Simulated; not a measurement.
# Ir3Rh2: properties of a relaxed candidate, part 2 of 2

The task, for Ir3Rh2: see whether it has a gap, which orbitals make up the states near it and how charge is shared, tighten the relaxation and compute its phonons.

DFT PBE, scalar-relativistic, plane waves, PAW. The steps go on from the part before.

## 4. Changed: ecutwfc 300 eV

Contents of input.yaml:

```yaml
crystal:
  lattice:
    - [2.7430008, 2.89e-08, 0.0]
    - [-1.371500425, 2.3755083609, 0.0]
    - [0.0, 0.0, 22.1365864356]
  atoms:
    - { symbol: Ir, position: [0.3333333333, 0.6666666667, 0.75] }
    - { symbol: Ir, position: [0.3333333333, 0.6666666667, 0.1495919173] }
    - { symbol: Ir, position: [0.3333333333, 0.6666666667, 0.3504080827] }
    - { symbol: Ir, position: [0.6666666667, 0.3333333333, 0.8504080827] }
    - { symbol: Ir, position: [0.6666666667, 0.3333333333, 0.25] }
    - { symbol: Ir, position: [0.6666666667, 0.3333333333, 0.6495919173] }
    - { symbol: Rh, position: [0.3333333333, 0.6666666667, 0.9499990606] }
    - { symbol: Rh, position: [0.3333333333, 0.6666666667, 0.5500009394] }
    - { symbol: Rh, position: [0.6666666667, 0.3333333333, 0.0500009394] }
    - { symbol: Rh, position: [0.6666666667, 0.3333333333, 0.4499990606] }
basis:
  ecutwfc: "300 eV"
kpoints:
  mp_grid: { grid: [18, 18, 2] }
hamiltonian:
  xc: pbe
scf:
  occupations: { method: fermi_dirac, width: 0.15 }
output:
  forces: true
  eigenvalues: true
  stress: true
```

Launch:

```bash
dft run input.yaml --threads 4 --pin off --max-ram 8192MiB --backend cpu --events-out ev --progress --plain --runs-dir out
```

The program printed (excerpt; [...] marks lines left out):

```text
Warning: basis.ecutwfc = 300 eV is below the records' recommended 420 eV, and the density's cutoff is lower with it unless basis.ecutrho_ratio is high enough to keep the records' density cutoff: compare with a run at a higher cutoff
Warning: RAYON_NUM_THREADS=4 ignored (pool sized by the plan → 4); use --threads N
band count auto-derived: 103 (N_el = 170.0; filled up to band 85; 102 by the electrons, moments and atoms)
[...]
Pseudopotentials: kind: paw
Pseudopotential: Ir, paw, valence charge 17, recommended cutoff 420 eV (normal), Ir.paw
Pseudopotential: Rh, paw, valence charge 17, recommended cutoff 420 eV (normal), Rh.paw
Functional definition: PBE
[...]
Crystal: 10 atoms, lattice volume = 144.242 Å³
Basis set: ecut = 300 eV, 1671 PW (Γ), exchange–correlation on 32×32×256 points (8 copies of the dense FFT grid, shifted against one another)
Bands: 103, of which v1, the nominal top of the filled ones, is band 85 counted from 1 (84 counted from 0)
Symmetry: 24 space group operations
[...]
SCF iter   7: F=-97221.832848 eV  HF=-97221.832848 eV  |F-HF|=3.64e-8  |Δ(HF+E_count)|=   1.30e-7  Δρ=3.50e-6  dr2=4.87e-8  ethr=5.88e-11  ⟨swp⟩=8.2  Hψ=26881  notcnv=0
[...]
SCF converged after 7 iterations
Free energy (F): -97221.832848 eV
[...]
E sigma→0 (E₀):  -97221.312244 eV
Entropy (-TS):   -1.041208 eV (-104.121 meV/atom)
Fermi energy:    23.617836 eV
[...]
--- Forces (eV/Å), atoms counted from 1 ---
  atom   1  Ir    -0.00000000     0.00000000     0.00000000
  atom   2  Ir    -0.00000000     0.00000000     0.01621227
  atom   3  Ir    -0.00000000     0.00000000    -0.01621227
  atom   4  Ir     0.00000000    -0.00000000    -0.01621227
  atom   5  Ir     0.00000000     0.00000000     0.00000000
  atom   6  Ir     0.00000000    -0.00000000     0.01621227
  atom   7  Rh    -0.00000000     0.00000000    -0.00391363
  atom   8  Rh    -0.00000000     0.00000000     0.00391363
[...]
--- Stress (GPa, compression-positive) ---
       -0.302836       0.000000       0.000000
        0.000000      -0.302836       0.000000
        0.000000       0.000000      -0.394565
  P = ⅓ Tr σ = -0.3334 GPa (-3.334 kbar)
--- Band table (eV; the first three rows and the last of 74) ---
[...]
```

Run time: 6.4 s. Hardware: 4 threads of Arm Neoverse V2, shared host; peak memory 0.81 GiB.

| run | ending | energy change | pressure (GPa) | gap (eV) | force (eV/Å) | cycles | time |
| --- | --- | --- | --- | --- | --- | --- | --- |
| step 3 | converged | 0 | 0.0 | 0.00 | 0.00 | 45 | 76 s |
| variant | converged | +161.5 meV/atom | -0.3 | 0.00 | 0.02 | 7 | 6.4 s |

Changing the cutoff moves the energy by +161.5 meV/atom, and the pressure goes from 0.0 to -0.3 GPa. The lower cutoff gives the higher energy: the smaller basis describes the state less well. The log warns that the cutoff is under what these potentials recommend, so the shift is basis error. The variant is not converged in its settings.

## 5. Phonons on a q mesh

Contents of input.yaml:

```yaml
crystal:
  lattice:
    - [2.7430008, 2.89e-08, 0.0]
    - [-1.371500425, 2.3755083609, 0.0]
    - [0.0, 0.0, 22.1365864356]
  atoms:
    - { symbol: Ir, position: [0.3333333333, 0.6666666667, 0.75] }
    - { symbol: Ir, position: [0.3333333333, 0.6666666667, 0.1495919173] }
    - { symbol: Ir, position: [0.3333333333, 0.6666666667, 0.3504080827] }
    - { symbol: Ir, position: [0.6666666667, 0.3333333333, 0.8504080827] }
    - { symbol: Ir, position: [0.6666666667, 0.3333333333, 0.25] }
    - { symbol: Ir, position: [0.6666666667, 0.3333333333, 0.6495919173] }
    - { symbol: Rh, position: [0.3333333333, 0.6666666667, 0.9499990606] }
    - { symbol: Rh, position: [0.3333333333, 0.6666666667, 0.5500009394] }
    - { symbol: Rh, position: [0.6666666667, 0.3333333333, 0.0500009394] }
    - { symbol: Rh, position: [0.6666666667, 0.3333333333, 0.4499990606] }
basis:
  ecutwfc: 420
kpoints:
  mp_grid: { grid: [18, 18, 2] }
hamiltonian:
  xc: pbe
scf:
  occupations: { method: fermi_dirac, width: 0.15 }
output:
  eigenvalues: true
phonons:
  method: dfpt
  eigenvectors: true
  qmesh: [3, 3, 1]
  temperatures: { t_max: 1000, t_step: 100 }
  qpath:
    path:
      - [[0.0, 0.0, 0.0], [0.5, 0.0, 0.0], [0.33333333, 0.33333333, 0.0], [0.0, 0.0, 0.0], [0.0, 0.0, 0.5], [0.5, 0.0, 0.5], [0.33333333, 0.33333333, 0.5], [0.0, 0.0, 0.5]]
      - [[0.5, 0.0, 0.5], [0.5, 0.0, 0.0]]
      - [[0.33333333, 0.33333333, 0.5], [0.33333333, 0.33333333, 0.0]]
    npoints: 8
```

Launch:

```bash
dft run input.yaml --threads 4 --pin off --max-ram 8192MiB --backend cpu --events-out ev --progress --plain --runs-dir out
```

The program printed:

```text
Warning: RAYON_NUM_THREADS=4 ignored (pool sized by the plan → 4); use --threads N
band count auto-derived: 103 (N_el = 170.0; filled up to band 85; 102 by the electrons, moments and atoms)
[... 9 set-up lines as earlier in the session ...]
Crystal: 10 atoms, lattice volume = 144.242 Å³
Basis set: ecut = 420 eV, 2827 PW (Γ), exchange–correlation on 40×40×300 points (8 copies of the dense FFT grid, shifted against one another)
Bands: 103, of which v1, the nominal top of the filled ones, is band 85 counted from 1 (84 counted from 0)
[... 1 set-up line as earlier in the session ...]
k-points: 74 of 648
[... 8 set-up lines as earlier in the session ...]
SCF iter   1: F=—  HF=-97223.429906 eV  |F-HF|=—  |Δ(HF+E_count)|=         —  Δρ=8.95e-3  dr2=2.63e-1  ethr=1.77e-3  ⟨swp⟩=5.2  Hψ=24375  notcnv=0  defer=82
preconditioner: auto → Kerker (q_TF=auto, 2.804 Å⁻¹)  [metal: Δε(μ)=0.011 eV  Ē_g=6.816 eV  σ=0.150 eV  W_gap=0.02  n_scr=60 (ndim 8)  ℏωp=29.3 eV  f_vac=0.000  D(μ)=14.02/eV (n_scr^D=166)]
SCF iter   2: F=—  HF=-97223.442756 eV  |F-HF|=—  |Δ(HF+E_count)|=   1.28e-2  Δρ=4.94e-3  dr2=8.25e-2  ethr=1.54e-4  ⟨swp⟩=1.1  Hψ=8814  notcnv=0  defer=76
SCF iter   3: F=—  HF=-97223.447528 eV  |F-HF|=—  |Δ(HF+E_count)|=   4.77e-3  Δρ=5.54e-4  dr2=2.96e-3  ethr=4.85e-5  ⟨swp⟩=1.0  Hψ=7506  notcnv=0  defer=76
SCF iter   4: F=—  HF=-97223.447520 eV  |F-HF|=—  |Δ(HF+E_count)|=   7.89e-6  Δρ=2.07e-4  dr2=3.85e-4  ethr=1.74e-6  ⟨swp⟩=1.0  Hψ=7506  notcnv=0  defer=76
SCF iter   5: F=—  HF=-97223.447501 eV  |F-HF|=—  |Δ(HF+E_count)|=   1.91e-5  Δρ=5.72e-5  dr2=3.27e-5  ethr=2.26e-7  ⟨swp⟩=1.0  Hψ=7511  notcnv=0  defer=76
SCF iter   6: F=—  HF=-97223.447499 eV  |F-HF|=—  |Δ(HF+E_count)|=   1.67e-6  Δρ=1.36e-5  dr2=4.27e-7  ethr=1.92e-8  ⟨swp⟩=1.1  Hψ=7527  notcnv=0  defer=76
SCF iter   7: F=—  HF=-97223.447475 eV  |F-HF|=—  |Δ(HF+E_count)|=   2.48e-5  Δρ=5.84e-6  dr2=5.65e-8  ethr=2.51e-10  ⟨swp⟩=2.0  Hψ=10630  notcnv=0  defer=76
SCF iter   8: F=—  HF=-97223.447475 eV  |F-HF|=—  |Δ(HF+E_count)|=   4.39e-9  Δρ=1.98e-6  dr2=4.02e-9  ethr=3.33e-11  ⟨swp⟩=2.4  Hψ=11982  notcnv=0  defer=76
SCF iter   9: F=—  HF=-97223.447475 eV  |F-HF|=—  |Δ(HF+E_count)|=  4.22e-10  Δρ=6.51e-7  dr2=8.37e-10  ethr=2.36e-12  ⟨swp⟩=2.3  Hψ=11395  notcnv=0  defer=76
SCF iter  10: F=—  HF=-97223.447475 eV  |F-HF|=—  |Δ(HF+E_count)|=  4.37e-11  Δρ=2.94e-7  dr2=9.16e-11  ethr=1.00e-12  ⟨swp⟩=1.0  Hψ=7506  notcnv=0  defer=76
SCF iter  11: F=-97223.447475 eV  HF=-97223.447475 eV  |F-HF|=0.00e0  |Δ(HF+E_count)|=  1.46e-11  Δρ=5.72e-8  dr2=4.93e-12  ethr=1.00e-12  ⟨swp⟩=8.0  Hψ=32881  notcnv=0
SCF 1 converged in 11 iterations: F = -97223.447475 eV  dr2 = 4.93e-12
phonons: the bands overlap, so this run is a metal and interpolates without the dipole-dipole term. If the crystal is really an insulator or semiconductor, its LO-TO splitting is missing
NSCF: frozen V_eff on 74 k-points
WARN: eigensolver did not converge (k=52): 1 band(s) unlocked after 20 sweeps at ethr=3.12e-12 eV (storage-precision floor; scheduled 1.00e-12 eV) (lowest unlocked band 102, counted from 0; max residual 2.36e-4 eV among the unlocked bands, 2.36e-4 eV over every band; other slots of this pass that fall short are told together in one closing line; warning suppressed until the next SCF loop or pass starts)
WARN: eigensolver did not converge in 3 slots of this pass, the one above among them; of largest residual over every band (k=52): 1 band(s) unlocked (lowest unlocked band 102, counted from 0; max residual 2.36e-4 eV among the unlocked bands, 2.36e-4 eV over every band); of lowest unlocked band (k=52): band 102
NSCF: frozen V_eff on 182 k-points
DFPT response loops at q = (0, 0, 0) (fractional): preconditioner auto → Kerker (q_TF=auto, 2.804 Å⁻¹) (partly filled bands, converged f_vac=0.000); β = 1.00, the filter's whole step (`scf.mixing.beta` (0.50) is not read by the response loops under this deck's `scf.mixing.preconditioner`; to damp them name `kerker` or `kerker_dos`, under which they read `scf.mixing.beta`, and type it under 1.00, their step now; both keys bind the ground state too); Broyden in place of MSR1
NSCF: frozen V_eff on 684 k-points
NSCF: frozen V_eff on 684 k-points
DFPT response loops at q = (0, 0.3333333333333333, 0) (fractional): mixed as the last ones told, above
phonons.qmesh, q = [0.0000, 0.3333, 0.0000]: its response loops start from zero, take more passes and end by a threshold: the memory limit or budget leaves too little room for the subspace of the ground state's own states beside the solves, or none could be made (phonons.method)
```

It took 42 min on 4 threads of Arm Neoverse V2, shared host.

It was stopped at the time limit.

## 6. Zone-centre modes

Edit input.yaml of step 5 so:

```diff
@@ -29,9 +29 @@
   eigenvectors: true
-  qmesh: [3, 3, 1]
-  temperatures: { t_max: 1000, t_step: 100 }
-  qpath:
-    path:
-      - [[0.0, 0.0, 0.0], [0.5, 0.0, 0.0], [0.33333333, 0.33333333, 0.0], [0.0, 0.0, 0.0], [0.0, 0.0, 0.5], [0.5, 0.0, 0.5], [0.33333333, 0.33333333, 0.5], [0.0, 0.0, 0.5]]
-      - [[0.5, 0.0, 0.5], [0.5, 0.0, 0.0]]
-      - [[0.33333333, 0.33333333, 0.5], [0.33333333, 0.33333333, 0.0]]
-    npoints: 8
```

Launch:

```bash
dft run input.yaml --threads 4 --pin off --max-ram 8192MiB --backend cpu --events-out ev --progress --plain --runs-dir out
```

The program printed:

```text
Warning: RAYON_NUM_THREADS=4 ignored (pool sized by the plan → 4); use --threads N
band count auto-derived: 103 (N_el = 170.0; filled up to band 85; 102 by the electrons, moments and atoms)
[... 9 set-up lines as earlier in the session ...]
Crystal: 10 atoms, lattice volume = 144.242 Å³
Basis set: ecut = 420 eV, 2827 PW (Γ), exchange–correlation on 40×40×300 points (8 copies of the dense FFT grid, shifted against one another)
Bands: 103, of which v1, the nominal top of the filled ones, is band 85 counted from 1 (84 counted from 0)
[... 1 set-up line as earlier in the session ...]
k-points: 182 of 648 (irreducible under 2 space group operations, time reversal used)
[... 8 set-up lines as earlier in the session ...]
SCF iter   1: F=—  HF=-97223.430064 eV  |F-HF|=—  |Δ(HF+E_count)|=         —  Δρ=8.95e-3  dr2=2.62e-1  ethr=1.77e-3  ⟨swp⟩=5.2  Hψ=59849  notcnv=0  defer=208
preconditioner: auto → Kerker (q_TF=auto, 2.804 Å⁻¹)  [metal: Δε(μ)=0.011 eV  Ē_g=6.816 eV  σ=0.150 eV  W_gap=0.02  n_scr=60 (ndim 8)  ℏωp=29.3 eV  f_vac=0.000  D(μ)=14.02/eV (n_scr^D=166)]
SCF iter   2: F=—  HF=-97223.442769 eV  |F-HF|=—  |Δ(HF+E_count)|=   1.27e-2  Δρ=4.95e-3  dr2=8.26e-2  ethr=1.54e-4  ⟨swp⟩=1.1  Hψ=21679  notcnv=0  defer=190
SCF iter   3: F=—  HF=-97223.447531 eV  |F-HF|=—  |Δ(HF+E_count)|=   4.76e-3  Δρ=5.48e-4  dr2=2.91e-3  ethr=4.86e-5  ⟨swp⟩=1.0  Hψ=18463  notcnv=0  defer=190
SCF iter   4: F=—  HF=-97223.447522 eV  |F-HF|=—  |Δ(HF+E_count)|=   9.42e-6  Δρ=2.02e-4  dr2=3.73e-4  ethr=1.71e-6  ⟨swp⟩=1.0  Hψ=18463  notcnv=0  defer=190
SCF iter   5: F=—  HF=-97223.447504 eV  |F-HF|=—  |Δ(HF+E_count)|=   1.73e-5  Δρ=5.66e-5  dr2=3.22e-5  ethr=2.19e-7  ⟨swp⟩=1.0  Hψ=18470  notcnv=0  defer=190
SCF iter   6: F=—  HF=-97223.447499 eV  |F-HF|=—  |Δ(HF+E_count)|=   5.06e-6  Δρ=1.33e-5  dr2=4.21e-7  ethr=1.89e-8  ⟨swp⟩=1.1  Hψ=18510  notcnv=0  defer=190
SCF iter   7: F=—  HF=-97223.447475 eV  |F-HF|=—  |Δ(HF+E_count)|=   2.48e-5  Δρ=5.76e-6  dr2=5.47e-8  ethr=2.48e-10  ⟨swp⟩=2.0  Hψ=26246  notcnv=0  defer=190
SCF iter   8: F=—  HF=-97223.447475 eV  |F-HF|=—  |Δ(HF+E_count)|=   4.39e-9  Δρ=2.01e-6  dr2=3.93e-9  ethr=3.22e-11  ⟨swp⟩=2.5  Hψ=29592  notcnv=0  defer=190
SCF iter   9: F=—  HF=-97223.447475 eV  |F-HF|=—  |Δ(HF+E_count)|=  3.78e-10  Δρ=6.46e-7  dr2=8.17e-10  ethr=2.31e-12  ⟨swp⟩=2.3  Hψ=27939  notcnv=0  defer=190
SCF iter  10: F=—  HF=-97223.447475 eV  |F-HF|=—  |Δ(HF+E_count)|=  5.82e-11  Δρ=2.83e-7  dr2=8.83e-11  ethr=1.00e-12  ⟨swp⟩=1.0  Hψ=18463  notcnv=0  defer=190
SCF iter  11: F=-97223.447475 eV  HF=-97223.447475 eV  |F-HF|=2.91e-11  |Δ(HF+E_count)|=    0.00e0  Δρ=5.75e-8  dr2=4.90e-12  ethr=1.00e-12  ⟨swp⟩=9.2  Hψ=78621  notcnv=0
SCF 1 converged in 11 iterations: F = -97223.447475 eV  dr2 = 4.90e-12
DFPT response loops at Γ: preconditioner auto → Kerker (q_TF=auto, 2.804 Å⁻¹) (partly filled bands, converged f_vac=0.000); β = 1.00, the filter's whole step (`scf.mixing.beta` (0.50) is not read by the response loops under this deck's `scf.mixing.preconditioner`; to damp them name `kerker` or `kerker_dos`, under which they read `scf.mixing.beta`, and type it under 1.00, their step now; both keys bind the ground state too); Broyden in place of MSR1
the response loops of the zone centre start from zero, take more passes and end by a threshold: the memory limit or budget leaves too little room for the subspace of the ground state's own states beside the solves, or none could be made (phonons.method)
```

It took 14 min on 4 threads of Arm Neoverse V2, shared host.

Time ran out before the run ended; nothing from it is used below.

## 7. Results

What follows sums up all 2 parts.

```
                 quantity                          value
                      gap                   none (metal)
states at the Fermi level          13.23 per eV per cell
            Bader charges  Ir -0.03 to +0.01, Rh +0.03 e
```

There is no gap at this level. Of the projected weight within 0.25 eV of the Fermi level, the largest part is Ir 5d (50 %) and Rh 4d (47 %). Bader charges reach 0.0 e, so charge transfer in this metal is small. These runs have no spin-orbit coupling; with Ir it would split and shift bands.
